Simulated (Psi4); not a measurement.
# PBE/def2-TZVPD (core potential, sweep point 3) run of ZrO (SMILES [O][Zr])

What is the vertical ionisation energy of ZrO at PBE/def2-TZVPD (core potential, sweep point 3)? 

The results are computed with Psi4 1.11.

7 further runs of the same task are left out: 3 that didn't finish, 4 set aside as unsound or not needed.

## (1) The molecule

ZrO has 2 atoms, charge 0, and is taken as a singlet. SMILES: `[O][Zr]`. Geometry: the measured bond length.

Bond lengths: O1–Zr2 1.712 Å.

## (2) A single-point energy at PBE/def2-TZVPD (core potential, sweep point 3)

File job.inp:

```
memory 1600 mb

molecule system {
  0 1
  O      0.00000000     0.00000000     0.00000000
  Zr     0.00000000     0.00000000     3.23445523
  units au
  symmetry c1
}

set basis def2-TZVPD
set puream true
set scf_type pk
set dft_radial_points 35
set dft_spherical_points 110

e, wfn = energy('pbe', return_wfn=True)
```

The run is started by

```
psi4 -n 1 job.inp job.out
```

job.out:

```text
[...]
    !!!  WARNING: ECP capability is in beta. Please check occupations closely.  !!!
[...]
  Running in c1 symmetry.
[...]
  Nuclear repulsion =   29.680423185205132
[...]
  Multiplicity = 1
[...]
  Nalpha       = 10
  Nbeta        = 10
[...]
    Number of basis functions: 80
[...]
   @RKS iter   1:  -121.68208588988993    2.10587e-01   1.37353e-02 ADIIS/DIIS
[...]
   @RKS iter  13:  -122.21900312522264   -7.35760e-09   1.64406e-07 DIIS
[...]
    Orbital Energies [Eh]
    ---------------------
    Doubly Occupied:
       1A    -18.768062     2A     -2.068745     3A     -1.258600
       4A     -1.243735     5A     -1.243734     6A     -0.799232
       7A     -0.321116     8A     -0.321116     9A     -0.314469
      10A     -0.168785
[...]
  @RKS Final Energy:  -122.21900312522264
   => Energetics <=
    Nuclear Repulsion Energy =             29.6804231852051323
    One-Electron Energy =                -240.6489063240796895
    Two-Electron Energy =                 103.0308778676141088
    DFT Exchange-Correlation Energy =     -14.2813978539622095
    Empirical Dispersion Energy =           0.0000000000000000
    VV10 Nonlocal Energy =                  0.0000000000000000
    Total Energy =                       -122.2190031252226419
[...]
 Multipole Moments:
 ------------------------------------------------------------------------------------
     Multipole            Electronic (a.u.)      Nuclear  (a.u.)        Total (a.u.)
 ------------------------------------------------------------------------------------
 L = 1.  Multiply by 2.5417464519 to convert [e a0] to [Debye]
 Dipole X            :          0.0000017            0.0000000            0.0000017
 Dipole Y            :          0.0000012            0.0000000            0.0000012
 Dipole Z            :         17.0105534          -16.1050989            0.9054545
 Magnitude           :                                                    0.9054545
[...]
```

It took 2.2 s on 1 thread of Intel Xeon 6975P-C (Granite Rapids), shared host; peak memory 0.29 GiB.

## (3) The doublet cation, same level

File input.inp:

```
memory 1.6 GB

molecule {
  1 2
  O      0.00000000     0.00000000     0.00000000
  Zr     0.00000000     0.00000000     3.23445523
  units au
  symmetry c1
}

set {
  basis def2-TZVPD
  reference uks
  puream true
  scf_type pk
  dft_radial_points 35
  dft_spherical_points 110
  maxiter 150
}

e = energy('pbe')
print_variables()
```

The run is started by

```
psi4 -n 1 input.inp input.out
```

input.out:

```text
[...]
    !!!  WARNING: ECP capability is in beta. Please check occupations closely.  !!!
[...]
  Running in c1 symmetry.
[...]
  Nuclear repulsion =   29.680423185205132
[...]
  Multiplicity = 2
[...]
  Nalpha       = 10
  Nbeta        = 9
[...]
    Number of basis functions: 80
[...]
   @UKS iter   1:  -121.45983758054172    4.32836e-01   1.39732e-02 ADIIS/DIIS
[...]
   @UKS iter  13:  -121.97083315528054   -5.68172e-08   3.55625e-07 DIIS
[...]
   @S^2 Observed:                7.547940822E-01
[...]
    Orbital Energies [Eh]
    ---------------------
    Alpha Occupied:
       1A    -18.949882     2A     -2.237946     3A     -1.441251
       4A     -1.418992     5A     -1.413904     6A     -0.976993
       7A     -0.501553     8A     -0.499582     9A     -0.493348
      10A     -0.362106
    Alpha Virtual:
      11A     -0.351026    12A     -0.331513    13A     -0.282522
      14A     -0.282008    15A     -0.237082    16A     -0.189408
      17A     -0.186181    18A     -0.110249    19A     -0.083135
      20A     -0.045396    21A     -0.044119    22A     -0.042482
      23A     -0.040433    24A     -0.037607    25A     -0.029912
[...]
  @UKS Final Energy:  -121.97083315528054
   => Energetics <=
    Nuclear Repulsion Energy =             29.6804231852051323
    One-Electron Energy =                -237.0251513966466064
    Two-Electron Energy =                  99.6433736006771795
    DFT Exchange-Correlation Energy =     -14.2694785445162644
    Empirical Dispersion Energy =           0.0000000000000000
    VV10 Nonlocal Energy =                  0.0000000000000000
    Total Energy =                       -121.9708331552805447
[...]
 Multipole Moments:
 ------------------------------------------------------------------------------------
     Multipole            Electronic (a.u.)      Nuclear  (a.u.)        Total (a.u.)
 ------------------------------------------------------------------------------------
 L = 1.  Multiply by 2.5417464519 to convert [e a0] to [Debye]
 Dipole X            :         -0.0000132            0.0000000           -0.0000132
 Dipole Y            :          0.0000100            0.0000000            0.0000100
 Dipole Z            :         18.3315469          -16.1050989            2.2264479
 Magnitude           :                                                    2.2264479
[...]
```

Wall time 2.9 s (1 thread of Intel Xeon 6975P-C (Granite Rapids), shared host); peak memory 0.3 GiB.

## (4) Results

Level: PBE/def2-TZVPD (core potential, sweep point 3).

```
                                          quantity          value
                         singlet ZrO: total energy  -122.21900 Eh
                        singlet ZrO: dipole moment         2.30 D
                          singlet ZrO: HOMO energy       -4.59 eV
                          singlet ZrO: LUMO energy       -4.30 eV
                        singlet ZrO: HOMO–LUMO gap        0.30 eV
                      doublet cation: total energy  -121.97083 Eh
doublet cation: HOMO energy (highest over α and β)       -9.85 eV
 doublet cation: LUMO energy (lowest over α and β)       -9.55 eV
                              doublet cation: ⟨S²⟩          0.755
vertical ionisation energy (to the doublet cation)       6.753 eV
```

What this shows: Removing an electron at fixed nuclei costs 6.75 eV (156 kcal/mol). −ε(HOMO) before ionisation, 4.59 eV, is 2.16 eV below this ionisation energy.
